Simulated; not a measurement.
**Al started on a K site and an O vacancy in perovskite KTaO3, 39 atoms, charge 0**

Wanted: geometry, formation energy and gap levels of the defect, compared across PBEsol and HSE06.

Method: density functional theory, PAW datasets, plane waves.

**1. Starting point**

39 atoms (7 K, 1 Al, 8 Ta, 23 O); a = 7.971 Å, b = 7.971 Å, c = 7.971 Å, α = 90.00°, β = 90.00°, γ = 90.00°. All atoms were shaken off their sites by about 0.02 Å along each axis. Defect site 1: (0.500, 0.500, 0.500). Defect site 2: (0.250, 0.250, 0.000).

Steps to follow: (2) PBEsol relaxation at the single k point (¼, ¼, ¼), on 8 threads of Intel Xeon Platinum 8488C; (3) HSE06 single point at the single k point (¼, ¼, ¼), on 8 threads of Intel Xeon Platinum 8488C.

**2. PBEsol relaxation in the fixed cell**

in.yaml reads:

```yaml
crystal:
  lattice:
    - [7.970878, 0.000000, 0.000000]
    - [0.000000, 7.970878, 0.000000]
    - [0.000000, 0.000000, 7.970878]
  atoms:
    - { symbol: K, position: [0.997370, 0.002237, 0.994885] }
    - { symbol: K, position: [0.000105, 0.996277, 0.501268] }
    - { symbol: K, position: [0.996106, 0.500291, 0.997972] }
    - { symbol: K, position: [0.000353, 0.503067, 0.502281] }
    - { symbol: K, position: [0.494368, 0.996410, 0.998021] }
    - { symbol: K, position: [0.498599, 0.999621, 0.501941] }
    - { symbol: K, position: [0.495634, 0.501008, 0.996788] }
    - { symbol: Al, position: [0.503228, 0.496548, 0.501270] }
    - { symbol: Ta, position: [0.251872, 0.249768, 0.251473] }
    - { symbol: Ta, position: [0.246806, 0.247143, 0.748787] }
    - { symbol: Ta, position: [0.250275, 0.746558, 0.252768] }
    - { symbol: Ta, position: [0.246612, 0.750580, 0.748128] }
    - { symbol: Ta, position: [0.747496, 0.248625, 0.248115] }
    - { symbol: Ta, position: [0.748998, 0.247044, 0.751665] }
    - { symbol: Ta, position: [0.747509, 0.747533, 0.251216] }
    - { symbol: Ta, position: [0.747035, 0.750757, 0.751152] }
    - { symbol: O, position: [0.249988, 0.252990, 0.500480] }
    - { symbol: O, position: [0.248724, 0.749333, 0.002161] }
    - { symbol: O, position: [0.249124, 0.750145, 0.499995] }
    - { symbol: O, position: [0.752095, 0.249066, 0.997449] }
    - { symbol: O, position: [0.752743, 0.250523, 0.500252] }
    - { symbol: O, position: [0.750032, 0.750836, 0.999686] }
    - { symbol: O, position: [0.750068, 0.750336, 0.499782] }
    - { symbol: O, position: [0.994894, 0.243923, 0.251066] }
    - { symbol: O, position: [0.000530, 0.252892, 0.751160] }
    - { symbol: O, position: [0.999463, 0.751409, 0.249655] }
    - { symbol: O, position: [0.998155, 0.747275, 0.748074] }
    - { symbol: O, position: [0.496608, 0.248984, 0.247477] }
    - { symbol: O, position: [0.500066, 0.247471, 0.751849] }
    - { symbol: O, position: [0.501717, 0.751814, 0.244128] }
    - { symbol: O, position: [0.499000, 0.748223, 0.751089] }
    - { symbol: O, position: [0.250288, 0.002459, 0.251551] }
    - { symbol: O, position: [0.254570, 0.000306, 0.747924] }
    - { symbol: O, position: [0.250775, 0.498544, 0.251582] }
    - { symbol: O, position: [0.250713, 0.497266, 0.750568] }
    - { symbol: O, position: [0.748208, 0.995873, 0.252704] }
    - { symbol: O, position: [0.747659, 0.002563, 0.747662] }
    - { symbol: O, position: [0.747086, 0.498197, 0.251025] }
    - { symbol: O, position: [0.749537, 0.501042, 0.748979] }
  symmetry: { detect: false }
kpoints:
  mp_grid: { grid: [1, 1, 1], shift: [0.25, 0.25, 0.25] }
hamiltonian:
  xc: pbesol
scf:
  occupations: { method: fermi_dirac, width: 0.01 }
relax:
  f_tol: 0.03
  max_steps: 80
  escape_saddle: false
  adjacent_minimum: "off"
output:
  forces: true
  eigenvalues: true
  populations: true
```

Run with:

```
dft run in.yaml --threads 8 --pin off --max-ram 13300MiB --runs-dir r --events-out ev --progress --plain
```

Further steps of the session: Single point with HSE06.

Q: Predict the outcome of this session. Wanted: for each run, formation energy; host gap; top filled to lowest empty.

As calculated:

| level | time | formation energy (eV) | host gap (eV) | top filled to lowest empty (eV) |
| --- | --- | --- | --- | --- |
| PBEsol, relaxation | 40 s (8 CPU threads) | 9.87 | 1.79 | 0.29 |
| HSE06 | 45 s (8 CPU threads) | 10.22 | 3.28 | 0.85 |

| quantity | value |
| --- | --- |
| relaxation | 19 recorded steps, 0.71 eV gained |
| largest shift | 0.75 Å (Al8) |

**Reading.** The relaxation lowers the energy by 0.71 eV; the largest shift is 0.75 Å (Al8). The formation energy goes from 9.87 eV (PBEsol) to 10.22 eV (HSE06). The reservoirs are the elements' reference phases; where the defect changes the composition, the value depends on that choice. HSE06 puts 1 localised level over 0.1 eV inside the gap, at 3.09 (filled) eV, the tightest of them shared by about 6 atoms. Those within 0.2 eV of an edge lie within the error of lining up the edges. A filled level lies near or above the host's conduction edge and spreads over many atoms, so that electron is band-like or shallow, not bound in a deep state; the formation energy is then not that of a true charge state of the defect. The one k point lies off Γ, so the host's band edges aren't sampled; a defect level near or above the conduction edge can stay filled here though it would empty into the band on a fuller mesh. The host's edges were read at Γ, so band-like levels at this k point need not coincide with them. Finite-cell errors of some tenths of an eV remain in such numbers.
